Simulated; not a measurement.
# OF2 (oxygen difluoride): revPBE/cc-pVTZ

What is the electronic atomisation energy of OF2 (oxygen difluoride) at revPBE/cc-pVTZ? 

The calculation is run with an electronic-structure code.

42 further runs of the same task are left out: 42 set aside as unsound or not needed.

### Step 1. The system as given

OF2 has 3 atoms, charge 0, and is taken as a singlet. As SMILES, `FOF`. The coordinates come from a PBE0-D4/def2-TZVP relaxation.

Bond lengths: F1–O2 1.381 Å, O2–F3 1.381 Å. Angles: F1–O2–F3 103.9°.

### Step 2. The energy at revPBE/cc-pVTZ

Contents of molecule.yaml:

```yaml
crystal:
  periodic: [false, false, false]
  atoms:
    - symbol: F
      position_ang: [0.953290, -0.339960, 0.488270]
    - symbol: O
      position_ang: [0.000520, 0.563910, 0.062040]
    - symbol: F
      position_ang: [-0.953810, -0.223960, -0.550310]
basis:
  gaussian: {orbitals: cc-pVTZ}
hamiltonian: {xc: {name: revPBE}}
accuracy: high
output: {orbitals: {seedname: orbitals}}
```

The run is started by

```bash
$ dft run molecule.yaml --threads 1 --pin off --max-ram 3480MiB --events-out events.jsonl --progress --plain --runs-dir runs
```

Standard output:

```text
Warning: RAYON_NUM_THREADS=1 ignored (pool sized by the plan → 1); use --threads N
Functional definition: revPBE
  name "revPBE"
  parameter kappa = 1.245
  parameter beta = 0.06672455060314922
  exchange = pbe_x(kappa = kappa, mu = beta*pi^2/3)
  correlation = pbe_c(beta = beta)
1473 factors; integrals over basis functions are off by at most 2.8e-9 eV
mean field evaluation 1: about -7474.1302 eV, gradient 2.5e1 eV
mean field evaluation 2: about -7473.1917 eV, gradient 3.6e1 eV
mean field evaluation 4: about -7474.8446 eV, gradient 1.4e0 eV
mean field evaluation 8: about -7474.8433 eV, gradient 7.6e-3 eV
mean field evaluation 16: about -7474.8433 eV, gradient 4.4e-7 eV
mean field -7474.84326973 eV, -274.6954235318 hartree, gradient 1.7e-8 eV, S^2 0.000000; 0 other end points of the search recorded, 0 dependent functions left out
reference -7474.84327095 eV, -274.6954235765 hartree; 13, 13 occupied and 77, 77 virtual orbitals, 1473 factors
Total energy: -7474.84327095 eV, -274.6954235765 hartree
```

Wall time 2.3 s (1 thread of Arm Neoverse V2, shared host); peak memory 0.16 GiB.

### Step 3. The F atom

Contents of run.yaml:

```yaml
crystal:
  periodic: [false, false, false]
  atoms:
    - {symbol: F, position_ang: [0.000000, 0.000000, 0.000000]}
basis:
  gaussian:
    orbitals: cc-pVTZ
magnetization:
  spin_polarized: true
  initial_magnetization: 1
hamiltonian:
  xc: {name: revPBE}
accuracy: high
```

Run the same way, it converges to -99.72688 Eh (log not shown).

### Step 4. The O atom at the same level

Contents of run.yaml:

```yaml
basis:
  gaussian: {orbitals: cc-pVTZ}
crystal:
  periodic: [false, false, false]
  atoms:
    - {symbol: O, position_ang: [0.000000, 0.000000, 0.000000]}
magnetization: {spin_polarized: true, initial_magnetization: 2}
hamiltonian: {xc: {name: revPBE}}
accuracy: high
```

The run is started by

```bash
$ dft run run.yaml --threads 1 --pin off --max-ram 3480MiB --events-out events.jsonl --progress --plain --runs-dir runs
```

Standard output:

```text
Warning: RAYON_NUM_THREADS=1 ignored (pool sized by the plan → 1); use --threads N
[... 6 set-up lines as earlier in the session ...]
299 factors; integrals over basis functions are off by at most 2.4e-9 eV
mean field evaluation 1: about -2042.3876 eV, gradient 9.7e0 eV
mean field evaluation 2: about -2042.4448 eV, gradient 8.2e0 eV
mean field evaluation 4: about -2042.6564 eV, gradient 3.0e-2 eV
mean field evaluation 8: about -2042.6566 eV, gradient 4.0e-4 eV
mean field evaluation 16: about -2042.6555 eV, gradient 2.1e-1 eV
mean field -2042.65659651 eV, -75.0662453592 hartree, gradient 4.0e-8 eV, S^2 2.002596; 1 other end points of the search recorded, 0 dependent functions left out
reference -2042.65659774 eV, -75.0662454045 hartree; 5, 3 occupied and 25, 27 virtual orbitals, 299 factors
Total energy: -2042.65659774 eV, -75.0662454045 hartree
```

Run time: 0.52 s. Hardware: 1 thread of Arm Neoverse V2, shared host.

### Step 5. What came out

Level: revPBE/cc-pVTZ.

| quantity | value |
| --- | --- |
| molecule: total energy | -274.69542 Eh |
| molecule: HOMO energy | -7.12 eV |
| molecule: LUMO energy | -3.22 eV |
| molecule: HOMO–LUMO gap | 3.90 eV |
| F atom: total energy | -99.72688 Eh |
| F atom: ⟨S²⟩ | 0.751 |
| O atom: total energy | -75.06625 Eh |
| O atom: ⟨S²⟩ | 2.003 |
| electronic atomisation energy | 4.773 eV |

Taking the molecule apart into free atoms costs 4.77 eV (110 kcal/mol), before zero-point energy and without spin-orbit coupling.
